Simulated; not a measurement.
# C2H5BF2: vertical energies of changing the electron count

What does it cost to change the electron count of C2H5BF2? The task is vertical energies of changing the electron count, for C2H5BF2.

Computed with the Python package of the program. Level of theory: MP2/def2-SVPD.

### 1 The system

Bond lengths: C1–C2 1.467 Å, C2–B3 1.576 Å, B3–F4 1.432 Å, B3–F5 1.465 Å, C1–H6 1.102 Å, C1–H7 1.107 Å, C1–H8 1.177 Å, C2–H9 1.078 Å, C2–H10 1.115 Å. Angles (14 of 15 angles, heavy atoms first): C1–C2–B3 111.0°, C2–B3–F4 123.3°, C2–B3–F5 119.7°, F4–B3–F5 116.6°, C1–C2–H9 111.0°, C1–C2–H10 108.4°, B3–C2–H9 107.5°, B3–C2–H10 108.4°, C2–C1–H6 113.4°, C2–C1–H7 112.9°, C2–C1–H8 109.0°, H9–C2–H10 110.4°, H6–C1–H7 109.4°, H6–C1–H8 104.9°.

The script holds or builds the structure itself.

### 2 The code

File ip_c2h5bf2.py:

```python
'''Removing and adding an electron on C2H5BF2 at fixed geometry.'''

import dft


def single_point(molecule, charge=0, unpaired=0):
    calc = (
        molecule.calculation()
        .basis(gaussian='def2-SVPD')
        .correlation('mp2')
    )
    if charge:
        calc = calc.charge(charge)
    if unpaired:
        calc = calc.spin('collinear', total=unpaired)
    report = calc.run(threads=1).report
    if report['published_state_doubts']:
        print('  doubts:', report['published_state_doubts'])
    return report['free_energy_ev']

geometry = (
    dft.Crystal.molecule()
    .atom('C', (-1.0838, -0.2329, -0.3631))
    .atom('C', (0.3703, -0.4157, -0.303))
    .atom('B', (1.0251, 0.5935, 0.7144))
    .atom('F', (0.7687, 0.5659, 2.1226))
    .atom('F', (2.0685, 1.5135, 0.2552))
    .atom('H', (-1.5765, -0.8821, -1.1055))
    .atom('H', (-1.575, -0.3615, 0.621))
    .atom('H', (-1.3175, 0.8647, -0.7177))
    .atom('H', (0.8222, -0.2429, -1.2664))
    .atom('H', (0.5811, -1.4536, 0.0454))
)

# delta-SCF style differences, no relaxation
parent = single_point(geometry, 0, 0)
cation = single_point(geometry, 1, 1)
print(f'E(N)   = {parent:.5f} eV')
print(f'E(N-1) = {cation:.5f} eV  (1 unpaired)')
print(f'vertical ionisation energy {cation - parent:.3f} eV')
anion = single_point(geometry, -1, 1)
print(f'E(N+1) = {anion:.5f} eV  (1 unpaired)')
print(f'vertical electron affinity {parent - anion:.3f} eV' + ('' if anion < parent else ' (unbound in this basis)'))
print(f'fundamental gap IP - EA = {cation + anion - 2 * parent:.3f} eV')
```

### 3 The calls as engine input

The package turns the script's settings into the engine's input (first run):

```yaml
crystal:
  periodic: [false, false, false]
  atoms:
    - { symbol: C, position_ang: [-1.0838, -0.2329, -0.3631] }
    - { symbol: C, position_ang: [0.3703, -0.4157, -0.303] }
    - { symbol: B, position_ang: [1.0251, 0.5935, 0.7144] }
    - { symbol: F, position_ang: [0.7687, 0.5659, 2.1226] }
    - { symbol: F, position_ang: [2.0685, 1.5135, 0.2552] }
    - { symbol: H, position_ang: [-1.5765, -0.8821, -1.1055] }
    - { symbol: H, position_ang: [-1.575, -0.3615, 0.621] }
    - { symbol: H, position_ang: [-1.3175, 0.8647, -0.7177] }
    - { symbol: H, position_ang: [0.8222, -0.2429, -1.2664] }
    - { symbol: H, position_ang: [0.5811, -1.4536, 0.0454] }
basis:
  gaussian:
    orbitals: def2-SVPD
correlation:
  method: mp2
```

### 4 The run

Launch:

```console
> python ip_c2h5bf2.py
```

Output:

```text
E(N)   = -8241.47538 eV
E(N-1) = -8229.20920 eV  (1 unpaired)
vertical ionisation energy 12.266 eV
E(N+1) = -8240.19597 eV  (1 unpaired)
vertical electron affinity -1.279 eV (unbound in this basis)
fundamental gap IP - EA = 13.546 eV
```

Wall time 35 s (1 thread of Intel Xeon 6975P-C (Granite Rapids), shared host); peak memory 0.46 GiB.

### 5 What changed from run to run

The engine's inputs for the other runs:

Run 2, against run 1:

```diff
@@ -16,0 +17,4 @@
+magnetization:
+  spin_polarized: true
+  initial_magnetization: 1.0
+total_charge: 1.0
```

Run 3, against run 1:

```diff
@@ -16,0 +17,4 @@
+magnetization:
+  spin_polarized: true
+  initial_magnetization: 1.0
+total_charge: -1.0
```

Lines on the test bed's own set-up are left out of the output.

### 6 Run by run

One row for each of the 3 runs:

| run | system | unpaired or total moment | energy (eV) | <S²> | iterations in all | CPU time (s) |
| --- | --- | --- | --- | --- | --- | --- |
| 1 | C2H5BF2 | not set | -8241.4754 | 0.00 | 15 | 2.5 |
| 2 | C2H5BF2, charge +1 | 1 | -8229.2092 | 0.77 | 93 | 22 |
| 3 | C2H5BF2, charge -1 | 1 | -8240.1960 | 0.75 | 62 | 10 |

Totals carry meaning only in balanced differences at one level of theory.

### 7 Summary of results

| quantity | value |
| --- | --- |
| vertical ionisation energy | 12.266 eV |
| vertical electron affinity | -1.279 eV |
| runs compared | 3 |

What this shows: The ionisation energy is a difference of two total energies at the neutral geometry. The added electron isn't bound in this basis, so the negative affinity reflects the basis as much as the molecule. At this unrelaxed geometry removing an electron costs 12.27 eV and an added one is unbound in this basis (by 1.28 eV). What to keep in mind:
- The geometry is a force-field or estimated start, not a minimum of this method, and the basis set is short of its limit. All parts are taken at fixed geometry, without zero-point energy. At an unrelaxed start these energies can be a whole eV from those at the minimum, and a small affinity can change sign.
- A negative electron affinity means that the anion is unbound here; its size hangs on the basis and tends to about zero as the basis grows, and so does its part in any gap built on it.
